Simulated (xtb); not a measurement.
# Si2NH5Cl (SMILES [SiH3][N][SiH2]Cl) at 3 levels

Aim: a comparison of 3 runs (GFN-FF, GFN2-xTB, GFN1-xTB) of Si2NH5Cl. 

The results are computed with xtb 6.7.1.

4 further runs of the same task are left out: 4 set aside as unsound or not needed.

### Step 1. The structure to begin with

The species is Si2NH5Cl (9 atoms), meant as a doublet with charge 0. As SMILES, `[SiH3][N][SiH2]Cl`. Geometry: optimised at GFN2-xTB. This is one conformer, not always the lowest.

Bond lengths: Si1–N2 1.686 Å, N2–Si3 1.682 Å, Si3–Cl4 2.027 Å, Si1–H5 1.469 Å, Si1–H6 1.470 Å, Si1–H7 1.469 Å, Si3–H8 1.461 Å, Si3–H9 1.461 Å. Some angles: Si1–N2–Si3 160.2°, N2–Si3–Cl4 111.4°, N2–Si1–H5 112.2°, N2–Si1–H6 106.5°, N2–Si1–H7 106.5°, N2–Si3–H8 108.6°, N2–Si3–H9 108.6°, Cl4–Si3–H8 107.6°, Cl4–Si3–H9 107.5°, H5–Si1–H6 110.6°.

### Step 2. Energy and forces at GFN-FF (run 1)

File xcontrol:

```
$chrg 0
$spin 1
$end
```

File mol.coord:

```
$coord
      0.186156920537      3.159111854321      0.039911015752  si
     -0.377586176961      0.082448750817     -0.567182399045  n
     -0.313241002418     -3.083314939462     -0.285575411953  si
      1.738944877142     -4.176200249117      2.759529265269  cl
      1.679645271351      3.513303221859      2.352652333375  h
      1.545247949368      4.162537529236     -2.164246638750  h
     -2.294127515296      4.383408718682      0.278337760896  h
     -2.896685587394     -3.985413499575      0.082618826169  h
      0.898848231178     -4.143186733720     -2.528566938317  h
$end
```

Started as:

```
$ xtb mol.coord --input xcontrol --grad --gff > xtb.out 2> xtb.err
```

The log of the run:

```text
* xtb version 6.7.1
[...]
         ::                     SUMMARY                     ::
         :::::::::::::::::::::::::::::::::::::::::::::::::::::
         :: total energy              -0.872563850287 Eh    ::
         :: gradient norm              0.030538664633 Eh/a0 ::
         ::.................................................::
         :: bond energy               -0.907209003890 Eh    ::
         :: angle energy               0.036447460074 Eh    ::
         :: torsion energy             0.000000000000 Eh    ::
         :: repulsion energy           0.037225355797 Eh    ::
         :: electrostat energy        -0.034286517722 Eh    ::
         :: dispersion energy         -0.004776094432 Eh    ::
         :: HB energy                 -0.000000001239 Eh    ::
         :: XB energy                  0.000000000000 Eh    ::
         :: bonded atm energy          0.000034951126 Eh    ::
         :: external energy            0.000000000000 Eh    ::
         :: add. restraining           0.000000000000 Eh    ::
         :: total charge               0.000000000000 e     ::
[...]
molecular dipole:
                 x           y           z       tot (Debye)
 q only:       -0.265       0.630      -0.429       2.050
           -------------------------------------------------
          | TOTAL ENERGY               -0.872563850287 Eh   |
          | GRADIENT NORM               0.030538664633 Eh/α |
           -------------------------------------------------
########################################################################
[WARNING] Runtime exception occurred
-1- gfnff_setup: Could not read topology file.
########################################################################
[...]
```

Standard error:

```text
normal termination of xtb
```

Run time: 0.022 s. Hardware: 1 thread of Intel Xeon Platinum 8559C (Emerald Rapids), shared host.

### Step 3. Energy and gradient at GFN2-xTB (run 2)

File struc.tmol:

```
$coord
      0.186156920537      3.159111854321      0.039911015752  si
     -0.377586176961      0.082448750817     -0.567182399045  n
     -0.313241002418     -3.083314939462     -0.285575411953  si
      1.738944877142     -4.176200249117      2.759529265269  cl
      1.679645271351      3.513303221859      2.352652333375  h
      1.545247949368      4.162537529236     -2.164246638750  h
     -2.294127515296      4.383408718682      0.278337760896  h
     -2.896685587394     -3.985413499575      0.082618826169  h
      0.898848231178     -4.143186733720     -2.528566938317  h
$end
```

Started as:

```
$ xtb --uhf 1 --json --grad -- struc.tmol > xtb.out 2> xtb.err
```

The log of the run:

```text
* xtb version 6.7.1
[...]
          :  # basis functions                  39          :
[...]
          :  # electrons                        25          :
[...]
          :  Hamiltonian                  GFN2-xTB          :
[...]
          :  net charge                          0          :
          :  unpaired electrons                  1          :
[...]
   *** convergence criteria satisfied after 20 iterations ***
[...]
         ::                     SUMMARY                     ::
         :::::::::::::::::::::::::::::::::::::::::::::::::::::
         :: total energy             -13.501020197680 Eh    ::
         :: gradient norm              0.000134161930 Eh/a0 ::
         :: HOMO-LUMO gap              5.366402488029 eV    ::
         ::.................................................::
         :: SCC energy               -13.595779770748 Eh    ::
         :: -> isotropic ES            0.038406404972 Eh    ::
         :: -> anisotropic ES          0.003157622402 Eh    ::
         :: -> anisotropic XC          0.006756902616 Eh    ::
         :: -> dispersion             -0.006207372828 Eh    ::
         :: repulsion energy           0.094759573068 Eh    ::
         :: add. restraining           0.000000000000 Eh    ::
         :: total charge               0.000000000000 e     ::
         :::::::::::::::::::::::::::::::::::::::::::::::::::::
[...]
        13        1.3649           -0.3916960             -10.6586 (HOMO)
        14                         -0.1944843              -5.2922 (LUMO)
[...]
          | TOTAL ENERGY              -13.501020197680 Eh   |
          | GRADIENT NORM               0.000134161930 Eh/α |
          | HOMO-LUMO GAP               5.366402488029 eV   |
           -------------------------------------------------
[...]
```

Standard error:

```text
normal termination of xtb
```

It took 0.039 s on 1 thread of Intel Xeon Platinum 8559C (Emerald Rapids), shared host.

### Step 4. Energy and gradient at GFN1-xTB (run 3)

File mol.xyz:

```xyz
9
ClH5NSi2
Si     0.09851000     1.67173000     0.02112000
N     -0.19981000     0.04363000    -0.30014000
Si    -0.16576000    -1.63162000    -0.15112000
Cl     0.92021000    -2.20995000     1.46028000
H      0.88883000     1.85916000     1.24497000
H      0.81771000     2.20272000    -1.14527000
H     -1.21400000     2.31960000     0.14729000
H     -1.53286000    -2.10899000     0.04372000
H      0.47565000    -2.19248000    -1.33806000
```

Started as:

```
$ xtb mol.xyz --gfn 1 --uhf 1 --grad --json > mol.out 2> xtb.err
```

The log of the run:

```text
* xtb version 6.7.1
[...]
          :  # basis functions                  44          :
[...]
          :  # electrons                        25          :
[...]
          :  Hamiltonian                  GFN1-xTB          :
[...]
          :  net charge                          0          :
          :  unpaired electrons                  1          :
[...]
   *** convergence criteria satisfied after 11 iterations ***
[...]
         ::                     SUMMARY                     ::
         :::::::::::::::::::::::::::::::::::::::::::::::::::::
         :: total energy             -13.936928872705 Eh    ::
         :: gradient norm              0.027937131616 Eh/a0 ::
         :: HOMO-LUMO gap              6.584795274633 eV    ::
         ::.................................................::
         :: SCC energy               -14.030426679267 Eh    ::
         :: -> electrostatic           0.014125115078 Eh    ::
         :: repulsion energy           0.096911673618 Eh    ::
         :: dispersion energy         -0.003413867056 Eh    ::
         :: halogen bond corr.         0.000000000000 Eh    ::
         :: add. restraining           0.000000000000 Eh    ::
         :: total charge               0.000000000000 e     ::
         :::::::::::::::::::::::::::::::::::::::::::::::::::::
[...]
        13        1.1175           -0.4210306             -11.4568 (HOMO)
        14                         -0.1790438              -4.8720 (LUMO)
[...]
          | TOTAL ENERGY              -13.936928872705 Eh   |
          | GRADIENT NORM               0.027937131616 Eh/α |
          | HOMO-LUMO GAP               6.584795274633 eV   |
           -------------------------------------------------
[...]
```

Standard error:

```text
normal termination of xtb
```

Run time: 0.039 s. Hardware: 1 thread of Intel Xeon Platinum 8559C (Emerald Rapids), shared host.

### Step 5. The series

```csv
run,level,energy (Eh),dipole moment (D),dispersion energy (kJ/mol),largest force (eV/Å),wall time
1,GFN-FF,-0.872564,2.05,-12.54,0.975,0.022 s
2,GFN2-xTB,-13.501020,1.85,-16.30,0.004,0.039 s
3,GFN1-xTB,-13.936929,0.88,-8.96,1.057,0.039 s
```

### Step 6. What came out

| quantity | value |
| --- | --- |
| run 3: total energy | -13.93693 Eh |
| run 3: dipole moment | 0.88 D |
| run 3: HOMO energy (partly filled) | -11.46 eV |
| run 3: LUMO energy | -4.87 eV |
| run 3: dispersion energy | -8.96 kJ/mol |
| run 3: largest force on an atom | 1.057 eV/Å |

In words: The dipole moment (its size) runs from 0.88 D (GFN1-xTB) to 2.05 D (GFN-FF). Force-field and semi-empirical energies have zeros of their own, so their totals don't compare. All runs together took 0.1 s, the longest 0.039 s.
